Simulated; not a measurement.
# C6H14 (hexane) at revPBE/6-31G(d) (spherical functions)

Aim: the electronic atomisation energy of C6H14 (hexane) at revPBE/6-31G* (spherical functions), from 3 runs. 

Program for the calculation: unnamed code.

24 further runs of the same task are left out: 1 that didn't finish, 23 set aside as unsound or not needed. Runs told in other sessions of the task aren't counted.

## Step 1: The molecule

The species is C6H14 (20 atoms), meant as a singlet with charge 0. As SMILES, `CCCCCC`. The shape is that of a PBE0-D4/def2-TZVP optimisation. This is one conformer, not always the lowest.

Some bond lengths: C1–C2 1.520 Å, C2–C3 1.524 Å, C3–C4 1.522 Å, C4–C5 1.524 Å, C5–C6 1.520 Å, C1–H7 1.092 Å, C1–H8 1.092 Å, C1–H9 1.094 Å, C2–H10 1.095 Å, C2–H11 1.097 Å, C3–H12 1.096 Å, C3–H13 1.097 Å, C4–H14 1.097 Å, C4–H15 1.096 Å, C5–H16 1.095 Å, C5–H17 1.097 Å. Some angles: C1–C2–C3 114.0°, C2–C3–C4 114.1°, C3–C4–C5 114.1°, C4–C5–C6 114.0°, C1–C2–H10 109.0°, C1–C2–H11 109.5°, C3–C2–H10 108.8°, C3–C2–H11 109.1°, C2–C1–H7 111.9°, C2–C1–H8 111.2°.

## Step 2: A single-point energy at revPBE/6-31G(d) (spherical functions)

Input file run.yaml:

```yaml
crystal:
  periodic: [false, false, false]
  atoms:
    - {symbol: C, position_ang: [-1.792640, -1.870340, -0.311690]}
    - {symbol: C, position_ang: [-0.381900, -1.972250, 0.245900]}
    - {symbol: C, position_ang: [0.473550, -0.736260, -0.002440]}
    - {symbol: C, position_ang: [-0.022940, 0.515130, 0.707310]}
    - {symbol: C, position_ang: [0.908210, 1.713960, 0.577410]}
    - {symbol: C, position_ang: [1.053720, 2.232960, -0.844190]}
    - {symbol: H, position_ang: [-2.362980, -1.071540, 0.167750]}
    - {symbol: H, position_ang: [-2.345230, -2.800910, -0.162730]}
    - {symbol: H, position_ang: [-1.774450, -1.663630, -1.386050]}
    - {symbol: H, position_ang: [0.115670, -2.841160, -0.197480]}
    - {symbol: H, position_ang: [-0.427590, -2.166750, 1.324120]}
    - {symbol: H, position_ang: [0.529640, -0.555900, -1.082150]}
    - {symbol: H, position_ang: [1.499940, -0.940690, 0.325660]}
    - {symbol: H, position_ang: [-0.160190, 0.283250, 1.770470]}
    - {symbol: H, position_ang: [-1.012510, 0.792820, 0.326400]}
    - {symbol: H, position_ang: [0.535600, 2.521570, 1.216260]}
    - {symbol: H, position_ang: [1.895590, 1.446320, 0.972280]}
    - {symbol: H, position_ang: [1.508730, 1.490600, -1.503820]}
    - {symbol: H, position_ang: [0.078980, 2.495860, -1.266150]}
    - {symbol: H, position_ang: [1.680820, 3.126930, -0.876870]}
basis:
  gaussian:
    orbitals: 6-31G_st_-spherical.json
output:
  orbitals: {seedname: orbitals}
accuracy: high
hamiltonian:
  xc: {name: revPBE}
```

The basis set 6-31G* is read from a file made from the Basis Set Exchange's data (not shown).

The run is started by

```bash
$ dft run run.yaml --threads 1 --pin off --max-ram 3480MiB --events-out events.jsonl --progress --plain --runs-dir runs
```

Output:

```text
Warning: RAYON_NUM_THREADS=1 ignored (pool sized by the plan → 1); use --threads N
Functional definition: revPBE
  name "revPBE"
  parameter kappa = 1.245
  parameter beta = 0.06672455060314922
  exchange = pbe_x(kappa = kappa, mu = beta*pi^2/3)
  correlation = pbe_c(beta = beta)
2992 factors; integrals over basis functions are off by at most 1.2e-8 eV
mean field evaluation 1: about -6434.0226 eV, gradient 7.6e1 eV
mean field evaluation 2: about -6416.9091 eV, gradient 1.1e2 eV
mean field evaluation 4: about -6448.7157 eV, gradient 3.4e0 eV
mean field evaluation 8: about -6448.7264 eV, gradient 3.9e-2 eV
mean field evaluation 16: about -6448.7264 eV, gradient 1.5e-6 eV
mean field -6448.72639643 eV, -236.9863239649 hartree, gradient 3.3e-8 eV, S^2 0.000000; 0 other end points of the search recorded, 0 dependent functions left out
reference -6448.72640018 eV, -236.9863241029 hartree; 25, 25 occupied and 87, 87 virtual orbitals, 2992 factors
Total energy: -6448.72640018 eV, -236.9863241029 hartree
```

Wall time 15 s (1 thread of Arm Neoverse V1, shared host); peak memory 0.4 GiB.

## Step 3: The C atom, same level

Input file input.yaml:

```yaml
crystal:
  periodic: [false, false, false]
  atoms:
    - {symbol: C, position_ang: [0.000000, 0.000000, 0.000000]}
basis:
  gaussian:
    orbitals: 6-31G_st_-spherical.json
magnetization:
  spin_polarized: true
  initial_magnetization: 2
hamiltonian:
  xc: {name: revPBE}
accuracy: high
```

The basis set 6-31G* is read from a file made from the Basis Set Exchange's data (not shown).

The run is started by

```bash
$ dft run input.yaml --threads 1 --pin off --max-ram 3480MiB --events-out events.jsonl --progress --plain --runs-dir runs
```

Output:

```text
Warning: RAYON_NUM_THREADS=1 ignored (pool sized by the plan → 1); use --threads N
Functional definition: revPBE
  name "revPBE"
  parameter kappa = 1.245
  parameter beta = 0.06672455060314922
  exchange = pbe_x(kappa = kappa, mu = beta*pi^2/3)
  correlation = pbe_c(beta = beta)
96 factors; integrals over basis functions are off by at most 1.1e-9 eV
mean field evaluation 1: about -1029.3260 eV, gradient 4.4e0 eV
mean field evaluation 2: about -1029.4203 eV, gradient 1.9e0 eV
mean field evaluation 4: about -1029.4464 eV, gradient 2.6e-1 eV
mean field evaluation 8: about -1029.4466 eV, gradient 4.6e-5 eV
mean field evaluation 16: about -1029.4466 eV, gradient 5.6e-2 eV
mean field evaluation 32: about -1029.4466 eV, gradient 1.8e-8 eV
mean field -1029.44662886 eV, -37.8314658265 hartree, gradient 1.8e-8 eV, S^2 2.001583; 2 other end points of the search recorded, 0 dependent functions left out
reference -1029.44663049 eV, -37.8314658866 hartree; 4, 2 occupied and 10, 12 virtual orbitals, 96 factors
Total energy: -1029.44663049 eV, -37.8314658866 hartree
```

Wall time 0.46 s (1 thread of Arm Neoverse V1, shared host).

## Step 4: The H atom at the same level

Input file molecule.yaml:

```yaml
crystal:
  periodic: [false, false, false]
  atoms:
    - symbol: H
      position_ang: [0.000000, 0.000000, 0.000000]
basis:
  gaussian:
    orbitals: "6-31G*"
magnetization:
  spin_polarized: true
  initial_magnetization: 1
hamiltonian:
  xc: {name: revPBE}
accuracy: high
```

The run is started by

```bash
$ dft run molecule.yaml --threads 1 --pin off --max-ram 3480MiB --events-out events.jsonl --progress --plain --runs-dir runs
```

Output:

```text
Warning: RAYON_NUM_THREADS=1 ignored (pool sized by the plan → 1); use --threads N
Functional definition: revPBE
  name "revPBE"
  parameter kappa = 1.245
  parameter beta = 0.06672455060314922
  exchange = pbe_x(kappa = kappa, mu = beta*pi^2/3)
  correlation = pbe_c(beta = beta)
3 factors; integrals over basis functions are off by at most 5.4e-10 eV
mean field evaluation 1: about -13.6592 eV, gradient 1.3e-1 eV
mean field evaluation 2: about -13.6582 eV, gradient 1.5e-1 eV
mean field evaluation 4: about -13.6584 eV, gradient 9.0e-7 eV
mean field evaluation 8: about -13.6584 eV, gradient 5.2e-10 eV
mean field -13.65837642 eV, -0.5019360756 hartree, gradient 3.5e-9 eV, S^2 0.750000; 0 other end points of the search recorded, 0 dependent functions left out
reference -13.65837845 eV, -0.5019361500 hartree; 1, 0 occupied and 1, 2 virtual orbitals, 3 factors
Total energy: -13.65837845 eV, -0.5019361500 hartree
```

It took 0.1 s on 1 thread of Arm Neoverse V1, shared host.

## Step 5: What came out

At revPBE/6-31G* (spherical functions):

| quantity | value |
| --- | --- |
| molecule: total energy | -236.98632 Eh |
| molecule: HOMO energy | -7.02 eV |
| molecule: LUMO energy | 2.02 eV |
| molecule: HOMO–LUMO gap | 9.04 eV |
| C atom: total energy | -37.83147 Eh |
| C atom: ⟨S²⟩ | 2.002 |
| H atom: total energy | -0.50194 Eh |
| H atom: ⟨S²⟩ | 0.750 |
| electronic atomisation energy | 80.829 eV |

**Reading.** Taking the molecule apart into free atoms costs 80.83 eV (7799 kJ/mol), before zero-point energy and without spin-orbit coupling.
